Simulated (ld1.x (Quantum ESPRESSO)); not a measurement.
# An ultrasoft potential for K, from input to tests

Task: generate the file, and judge it by its errors in other configurations, its logarithmic derivatives, its ghosts and its cutoff.

Program: ld1.x (Quantum ESPRESSO) 7.5. Reference atom: PBE, scalar-relativistic, spherical and spin-unpolarised. All values are calculated.

## (1) The design

Typed settings, in words:

| Item | Value |
| --- | --- |
| element | potassium (K, Z = 19) |
| type | ultrasoft |
| frozen core | [Ne] |
| valence charge | 9 |
| reference configuration | 3s2 3p6 4s1 4p0 |
| partial waves | 3s (bound): rcut 2.15, rcutus 2.50 bohr; 4s (bound): rcut 2.15, rcutus 2.50 bohr; 3p (bound): rcut 2.15, rcutus 2.55 bohr; 4p (bound, empty): rcut 2.15, rcutus 2.55 bohr; 3d channel at 0.4 Ry: rcut 2.00, rcutus 2.45 bohr; 3d channel at 3.05 Ry: rcut 2.00, rcutus 2.45 bohr |
| local potential | all-electron potential smoothed inside 2.50 bohr (lloc = -1) |
| core correction | a·sin(br)/r model core inside 1.50 bohr |
| augmentation charge | PSQ, radius 1.80 bohr |

The nodes and maxima of the atom's own shells, from an earlier all-electron run, set the scale for the radii.

All-electron outer shells of the reference configuration (PBE, scalar-relativistic, ld1.x):

```tsv
shell	level (eV)	outermost node (bohr)	outermost maximum (bohr)
2s	-353.41	0.11	0.32
2p	-280.12	–	0.26
3s	-35.34	0.48	1.08
3p	-18.81	0.45	1.15
4s	-2.32	1.59	4.18
4p	-0.80	1.88	5.71
```

## (2) The generation run

Contents of K.in:

```
 &input
   title='K', zed=19., rel=1, dft='PBE', iswitch=3,
   config='[Ar] 3d-2 4s1 4p0',
   nld=3, rlderiv=2.75, eminld=-5.0, emaxld=5.0, deld=0.02
 /
 &inputp
   pseudotype=3, tm=.true., lloc=-1, rcloc=2.50,
   nlcc=.true., rcore=1.50,
   which_augfun='PSQ', rmatch_augfun=1.80,
   file_pseudopw='K.UPF', file_wfcaegen='ae.wfc', file_wfcncgen='nc.wfc', file_beta='beta', file_chi='chi', file_wfcusgen='us.wfc'
 /
6
3S  1  0   2.00   0.00  2.15  2.50  0.0
4S  2  0   1.00   0.00  2.15  2.50  0.0
3P  2  1   6.00   0.00  2.15  2.55  0.0
4P  3  1   0.00   0.00  2.15  2.55  0.0
3D  3  2  -2.00   0.40  2.00  2.45  0.0
3D  3  2  -2.00   3.05  2.00  2.45  0.0
 &test
   configts(1)='3s2 3p6 4s1 4p0'
 /
```

On the command line:

```
$ ld1.x < K.in > K.out
```

The output, K.out (without the banner and most projector matrices):

```text
     Program LD1 v.7.5
     --------------------------- All-electron run ----------------------------

     K
     scalar relativistic calculation

     atomic number is 19.00
     dft =PBE   lsd =0 sic =0 latt =0  beta=0.20 tr2=1.0E-14
     Exchange-correlation= PBE
                           (   1   4   3   4   0   0   0)
     mesh =1165 r(mesh) = 100.03909 a.u. xmin = -7.00 dx = 0.01250
     1 Ry =  13.60569312 eV, c = 137.03599908

     n l     nl                  e(Ry)          e(Ha)          e(eV)
     1 0     1S 1( 2.00)      -258.8808      -129.4404     -3522.2524
     2 0     2S 1( 2.00)       -25.9748       -12.9874      -353.4056
     2 1     2P 1( 6.00)       -20.5884       -10.2942      -280.1191
     3 0     3S 1( 2.00)        -2.5976        -1.2988       -35.3428
     3 1     3P 1( 6.00)        -1.3828        -0.6914       -18.8133
     4 0     4S 1( 1.00)        -0.1704        -0.0852        -2.3190
     4 1     4P 1( 0.00)        -0.0591        -0.0296        -0.8045

     final scf error:  5.6E-15 reached in  24 iterations

     Etot =   -1204.175386 Ry,    -602.087693 Ha,  -16383.640768 eV

     Ekin =    1211.394882 Ry,     605.697441 Ha,   16481.867017 eV
     Encl =   -2865.721864 Ry,   -1432.860932 Ha,  -38990.132255 eV
     Eh   =     516.863059 Ry,     258.431529 Ha,    7032.280166 eV
     Exc  =     -66.711463 Ry,     -33.355732 Ha,    -907.655696 eV

     normalization and overlap integrals

     s(1S/1S) =  1.000000  <r> =   0.0811  <r2> =    0.0088  r(max) =   0.0533
     s(2S/2S) =  1.000000  <r> =   0.3876  <r2> =    0.1781  r(max) =   0.3184
     s(2P/2P) =  1.000000  <r> =   0.3506  <r2> =    0.1524  r(max) =   0.2640
     s(3S/3S) =  1.000000  <r> =   1.2687  <r2> =    1.8646  r(max) =   1.0839
     s(3P/3P) =  1.000000  <r> =   1.4349  <r2> =    2.4503  r(max) =   1.1538
     s(4S/4S) =  1.000000  <r> =   5.0068  <r2> =   29.0044  r(max) =   4.1810
     s(4P/4P) =  1.000000  <r> =   7.1301  <r2> =   59.2675  r(max) =   5.7148

     ------------------------ End of All-electron run ------------------------

     --------------------- Generating US pseudopotential ---------------------

      Generating local potential from pseudized AE potential:
      Matching radius rcloc =   2.5000

      Local pseudo, rcloc= 2.473 Estimated cut-off energy=     4.01 Ry

      Computing core charge for nlcc:

       r > 1.50 : true rho core
       r < 1.50 : rho core = a sin(br)/r    a=   0.01  b=   1.95

      Integrated core pseudo-charge :   0.01
      Wfc-us  3S rcutus= 2.473  Estimated cut-off energy=     9.12 Ry
      Wfc-us  4S rcutus= 2.473  Estimated cut-off energy=    18.87 Ry
      Wfc-us  3P rcutus= 2.536  Estimated cut-off energy=    13.15 Ry
      Wfc-us  4P rcutus= 2.536  Estimated cut-off energy=    24.82 Ry
      Wfc-us  3D rcutus= 2.473  Estimated cut-off energy=    19.27 Ry
      Wfc-us  3D rcutus= 2.473  Estimated cut-off energy=    17.77 Ry

     Q pseudized with Bessel functions
     Expected ecutrho=     122.8274 due to l1=  2   l2=  2

     ------------------- End of pseudopotential generation -------------------

     [... the all-electron block is printed once more ...]


     Computing logarithmic derivative in   2.75063
     Computing logarithmic derivative in   2.75063
     Computing the partial wave expansion
     R is outside the sphere for l=    0 j= 0.00
     R is outside the sphere for l=    0 j= 0.00
     R is outside the sphere for l=    1 j= 0.00
     R is outside the sphere for l=    1 j= 0.00
     R is outside the sphere for l=    2 j= 0.00
     R is outside the sphere for l=    2 j= 0.00

     ---------------------- Testing the pseudopotential ----------------------

     K
     scalar relativistic calculation

     atomic number is 19.00   valence charge is  9.00
     dft =PBE   lsd =0 sic =0 latt =0  beta=0.20 tr2=1.0E-14
     mesh =1165 r(mesh) = 100.03909 xmin = -7.00 dx = 0.01250

     n l     nl             e AE (Ry)        e PS (Ry)    De AE-PS (Ry)
     1 0     3S   1( 2.00)       -2.59765       -2.59764       -0.00001
     2 1     3P   1( 6.00)       -1.38276       -1.38275       -0.00001
     2 0     4S   1( 1.00)       -0.17044       -0.17044       -0.00000
     3 1     4P   1( 0.00)       -0.05913       -0.05913       -0.00000

     eps = 4.1E-15  iter =  4

     Etot =   -1204.175386 Ry,    -602.087693 Ha,  -16383.640768 eV
     Etotps =   -56.794604 Ry,     -28.397302 Ha,    -772.729946 eV

     Ekin =      10.578060 Ry,       5.289030 Ha,     143.921832 eV
     Encl =    -103.589546 Ry,     -51.794773 Ha,   -1409.407577 eV
     Ehrt =      45.638214 Ry,      22.819107 Ha,     620.939540 eV
     Ecxc =      -8.480018 Ry,      -4.240009 Ha,    -115.376523 eV
     (Ecc =      -0.001693 Ry,      -0.000847 Ha,      -0.023037 eV)
     Epseu=      -0.941313 Ry,      -0.470657 Ha,     -12.807218 eV

     ---------------------- End of pseudopotential test ----------------------
```

It took 1.2 s on 1 thread of Neoverse-V1, shared host. This counts the later configuration tests of the new file too.

Partial waves on a coarse radial grid (AE all-electron, PS pseudo):

```tsv
r (bohr)	4s AE	4s PS	4p AE	4p PS
0.128	-0.0274	0.1433	-0.0574	0.0108
0.255	-0.1115	0.2742	-0.0668	0.0410
0.382	-0.0642	0.3840	-0.0260	0.0861
0.510	0.0303	0.4653	0.0284	0.1396
0.638	0.1153	0.5125	0.0757	0.1929
0.765	0.1702	0.5240	0.1087	0.2378
0.893	0.1931	0.5020	0.1270	0.2686
1.020	0.1883	0.4516	0.1320	0.2809
1.148	0.1626	0.3787	0.1263	0.2735
1.275	0.1232	0.2924	0.1127	0.2484
1.402	0.0754	0.2000	0.0936	0.2093
1.530	0.0231	0.1078	0.0707	0.1610
1.658	-0.0304	0.0217	0.0455	0.1094
1.785	-0.0823	-0.0541	0.0193	0.0596
1.912	-0.1320	-0.1192	-0.0074	0.0146
2.040	-0.1787	-0.1745	-0.0341	-0.0244
2.168	-0.2218	-0.2210	-0.0603	-0.0572
2.295	-0.2608	-0.2608	-0.0856	-0.0851
2.422	-0.2958	-0.2958	-0.1100	-0.1100
2.550	-0.3273	-0.3273	-0.1336	-0.1336
2.678	-0.3551	-0.3551	-0.1561	-0.1561
2.805	-0.3792	-0.3792	-0.1773	-0.1773
2.932	-0.4000	-0.4000	-0.1974	-0.1974
3.060	-0.4180	-0.4180	-0.2165	-0.2165
3.188	-0.4331	-0.4331	-0.2346	-0.2346
3.315	-0.4456	-0.4456	-0.2514	-0.2514
```

## (3) Testing the new file in other configurations

Contents of K.test.in:

```
 &input
   title='K', zed=19., rel=1, dft='PBE', iswitch=2,
   config='[Ar] 3d-2 4s1 4p0'
 /
 &test
   file_pseudo='K.UPF', nconf=6,
   configts(1)='3s2 3p6 4s1 4p0',
   configts(2)='3s2 3p6 4s0 4p0',
   configts(3)='3s2 3p6 4s0.5 4p0',
   configts(4)='3s2 3p6 4s0 4p1',
   configts(5)='3s1 3p6 4s1 4p0',
   configts(6)='3s2 3p5 4s1 4p0'
 /
```

On the command line:

```
$ ld1.x < K.test.in > K.test.out
```

K.test.out, the pseudopotential blocks:

```text
     ---------------------- Testing the pseudopotential ----------------------

     K
     scalar relativistic calculation

     atomic number is 19.00   valence charge is  9.00
     dft =PBE   lsd =0 sic =0 latt =0  beta=0.20 tr2=1.0E-14
     mesh =1165 r(mesh) = 100.03909 xmin = -7.00 dx = 0.01250

     n l     nl             e AE (Ry)        e PS (Ry)    De AE-PS (Ry)
     1 0     3S   1( 2.00)       -2.59765       -2.59764       -0.00001
     2 1     3P   1( 6.00)       -1.38276       -1.38275       -0.00001
     2 0     4S   1( 1.00)       -0.17044       -0.17044       -0.00000
     3 1     4P   1( 0.00)       -0.05913       -0.05913       -0.00000

     eps = 4.1E-15  iter =  4

     Etot =   -1204.175386 Ry,    -602.087693 Ha,  -16383.640768 eV
     Etotps =   -56.794604 Ry,     -28.397302 Ha,    -772.729946 eV

     Ekin =      10.578060 Ry,       5.289030 Ha,     143.921832 eV
     Encl =    -103.589546 Ry,     -51.794773 Ha,   -1409.407577 eV
     Ehrt =      45.638214 Ry,      22.819107 Ha,     620.939540 eV
     Ecxc =      -8.480018 Ry,      -4.240009 Ha,    -115.376523 eV
     (Ecc =      -0.001693 Ry,      -0.000847 Ha,      -0.023037 eV)
     Epseu=      -0.941313 Ry,      -0.470657 Ha,     -12.807218 eV

     ---------------------- End of pseudopotential test ----------------------

     ---------------------- Testing the pseudopotential ----------------------

     K
     scalar relativistic calculation

     atomic number is 19.00   valence charge is  9.00
     dft =PBE   lsd =0 sic =0 latt =0  beta=0.20 tr2=1.0E-14
     mesh =1165 r(mesh) = 100.03909 xmin = -7.00 dx = 0.01250

     n l     nl             e AE (Ry)        e PS (Ry)    De AE-PS (Ry)
     1 0     3S   1( 2.00)       -3.04669       -3.04629       -0.00040
     2 1     3P   1( 6.00)       -1.82895       -1.82858       -0.00037
     2 0     4S   1( 0.00)       -0.45678       -0.45734        0.00056
     3 1     4P   1( 0.00)       -0.27572       -0.27578        0.00006

     eps = 1.1E-16  iter =  7

     Etot =   -1203.858303 Ry,    -601.929152 Ha,  -16379.326636 eV
     Etotps =   -56.477516 Ry,     -28.238758 Ha,    -768.415754 eV
     dEtot_ae =       0.317083 Ry
     dEtot_ps =       0.317087 Ry,   Delta E=      -0.000004 Ry

     Ekin =       9.770935 Ry,       4.885468 Ha,     132.940349 eV
     Encl =     -99.536690 Ry,     -49.768345 Ha,   -1354.265653 eV
     Ehrt =      41.861784 Ry,      20.930892 Ha,     569.558593 eV
     Ecxc =      -8.270063 Ry,      -4.135032 Ha,    -112.519941 eV
     (Ecc =      -0.001693 Ry,      -0.000847 Ha,      -0.023037 eV)
     Epseu=      -0.303483 Ry,      -0.151742 Ha,      -4.129101 eV

     ---------------------- End of pseudopotential test ----------------------

     ---------------------- Testing the pseudopotential ----------------------

     K
     scalar relativistic calculation

     atomic number is 19.00   valence charge is  9.00
     dft =PBE   lsd =0 sic =0 latt =0  beta=0.20 tr2=1.0E-14
     mesh =1165 r(mesh) = 100.03909 xmin = -7.00 dx = 0.01250

     n l     nl             e AE (Ry)        e PS (Ry)    De AE-PS (Ry)
     1 0     3S   1( 2.00)       -2.80496       -2.80420       -0.00077
     2 1     3P   1( 6.00)       -1.58916       -1.58847       -0.00069
     2 0     4S   1( 0.50)       -0.31483       -0.31474       -0.00009
     3 1     4P   1( 0.00)       -0.17550       -0.17540       -0.00010

     eps = 5.7E-15  iter =  7

     Etot =   -1204.054743 Ry,    -602.027371 Ha,  -16381.999332 eV
     Etotps =   -56.673986 Ry,     -28.336993 Ha,    -771.088859 eV
     dEtot_ae =       0.120643 Ry
     dEtot_ps =       0.120618 Ry,   Delta E=       0.000026 Ry

     Ekin =      10.310924 Ry,       5.155462 Ha,     140.287263 eV
     Encl =    -101.726265 Ry,     -50.863133 Ha,   -1384.056347 eV
     Ehrt =      43.853238 Ry,      21.926619 Ha,     596.653703 eV
     Ecxc =      -8.377424 Ry,      -4.188712 Ha,    -113.980655 eV
     (Ecc =      -0.001693 Ry,      -0.000847 Ha,      -0.023037 eV)
     Epseu=      -0.734459 Ry,      -0.367229 Ha,      -9.992823 eV

     ---------------------- End of pseudopotential test ----------------------

     ---------------------- Testing the pseudopotential ----------------------

     K
     scalar relativistic calculation

     atomic number is 19.00   valence charge is  9.00
     dft =PBE   lsd =0 sic =0 latt =0  beta=0.20 tr2=1.0E-14
     mesh =1165 r(mesh) = 100.03909 xmin = -7.00 dx = 0.01250

     n l     nl             e AE (Ry)        e PS (Ry)    De AE-PS (Ry)
     1 0     3S   1( 2.00)       -2.70644       -2.70545       -0.00099
     2 1     3P   1( 6.00)       -1.48995       -1.48934       -0.00061
     2 0     4S   1( 0.00)       -0.21941       -0.21948        0.00007
     3 1     4P   1( 1.00)       -0.10196       -0.10195       -0.00001

     eps = 3.0E-15  iter =  9

     Etot =   -1204.061261 Ry,    -602.030630 Ha,  -16382.088016 eV
     Etotps =   -56.680458 Ry,     -28.340229 Ha,    -771.176920 eV
     dEtot_ae =       0.114125 Ry
     dEtot_ps =       0.114145 Ry,   Delta E=      -0.000020 Ry

     Ekin =      10.230839 Ry,       5.115420 Ha,     139.197662 eV
     Encl =    -102.613032 Ry,     -51.306516 Ha,   -1396.121422 eV
     Ehrt =      44.721877 Ry,      22.360938 Ha,     608.472131 eV
     Ecxc =      -8.418954 Ry,      -4.209477 Ha,    -114.545702 eV
     (Ecc =      -0.001693 Ry,      -0.000847 Ha,      -0.023037 eV)
     Epseu=      -0.601189 Ry,      -0.300594 Ha,      -8.179589 eV

     ---------------------- End of pseudopotential test ----------------------
```

2 tests gave no usable energy difference (3s1 3p6 4s1 4p0; 3s2 3p5 4s1 4p0); the test run stopped with "negative rho".

The tests as a table, with energies relative to 3s2 3p6 4s1 4p0.

| valence configuration | charge | ΔE all-electron (eV) | error AE − PS (meV) |
| --- | --- | --- | --- |
| 3s2 3p6 4s0 4p0 | +1 | 4.314 | -0.1 |
| 3s2 3p6 4s0.5 4p0 | +0.5 | 1.641 | +0.4 |
| 3s2 3p6 4s0 4p1 | 0 | 1.553 | -0.3 |

## (4) Does it scatter like the atom?

Taken from the files of the generation run. The phase is arctan(r·u′/u) with u = r·R, unwrapped, with energies in Ry. A pole is an energy at which the radial function vanishes at the test radius. The pseudo phase is shifted by a multiple of π to meet the all-electron one at the reference energy. Levels narrower than the energy grid can be missing from the poles. Left out: s, where the overlap operator is not positive , so their phases aren't trusted. The last column is the largest difference on the grid between −1 and +1 Ry.

| channel | radius (bohr) | reference (Ry) | poles AE | poles PS | window around the reference with phases within 0.05 rad (Ry) | largest difference near zero (rad) |
| --- | --- | --- | --- | --- | --- | --- |
| p | 2.75 | -0.06 | -1.20, 4.08 | -1.20, 3.35 | below 1.1 | 0.032 |
| d | 2.75 | 0.40 | 0.79 | 0.80 | the whole range | 0.028 |

Phases (rad) along the scan:

```tsv
E (Ry)	p AE	p PS	d AE	d PS
-5.00	1.399	1.398	1.410	1.413
-4.48	1.387	1.386	1.402	1.405
-3.96	1.372	1.371	1.391	1.395
-3.44	1.353	1.352	1.378	1.383
-2.92	1.325	1.324	1.362	1.368
-2.40	1.277	1.275	1.341	1.348
-1.88	1.136	1.134	1.313	1.320
-1.36	-1.306	-1.306	1.268	1.277
-0.84	-1.741	-1.742	1.188	1.200
-0.32	-1.856	-1.856	0.967	0.986
0.20	-1.989	-1.990	-0.541	-0.529
0.72	-2.261	-2.270	-1.533	-1.529
1.24	-3.074	-3.162	-1.749	-1.739
1.76	-4.074	-4.168	-1.952	-1.933
2.28	-4.420	-4.487	-2.453	-2.418
2.80	-4.561	-4.624	-3.816	-3.811
3.32	-4.639	-4.709	-4.373	-4.371
3.84	-4.692	-4.780	-4.547	-4.539
4.36	-4.734	-4.858	-4.633	-4.619
4.88	-4.772	-4.975	-4.690	-4.668
```

## (5) Cutoff and ghost test in a Bessel basis

This step uses the generator's waves and projectors in a separate script. Basis: spherical Bessel functions vanishing at 20 bohr, q² up to the cutoff; potential fixed at the reference.

No cutoffs are read. The overlap operator is not positive in s (lowest eigenvalue -0.225), so the test is not defined there. The ghost test is not conclusive.

## (6) Outcome

```
                                                quantity                                               value
                                                 cutoffs                                      not determined
                                            bound ghosts                                      not determined
                            largest test error (AE − PS)  +0.4 meV, for 3s2 3p6 4s0.5 4p0 (2 tests unsolved)
largest phase difference near zero energy, channels read                                           0.032 rad
         lowest eigenvalue of the overlap (Bessel basis)                                          -0.225 (s)
               density cutoff estimated by the generator                                              123 Ry
```

In words: The overlap operator is not positive definite in s, so a plane-wave run would break down once the basis is large enough. The worst unpolarised test, 3s2 3p6 4s0.5 4p0, is off by 0.4 meV on 1.6 eV; by total energies transferability rates as very good where solved. The test run broke off, so later configurations gave nothing; the verdict rests on few tests. No cutoffs are read. Ghosts could not be judged. Near zero energy the largest phase difference among the channels read is 0.03 rad, in the p channel. All of this concerns the isolated atom, not yet a solid.
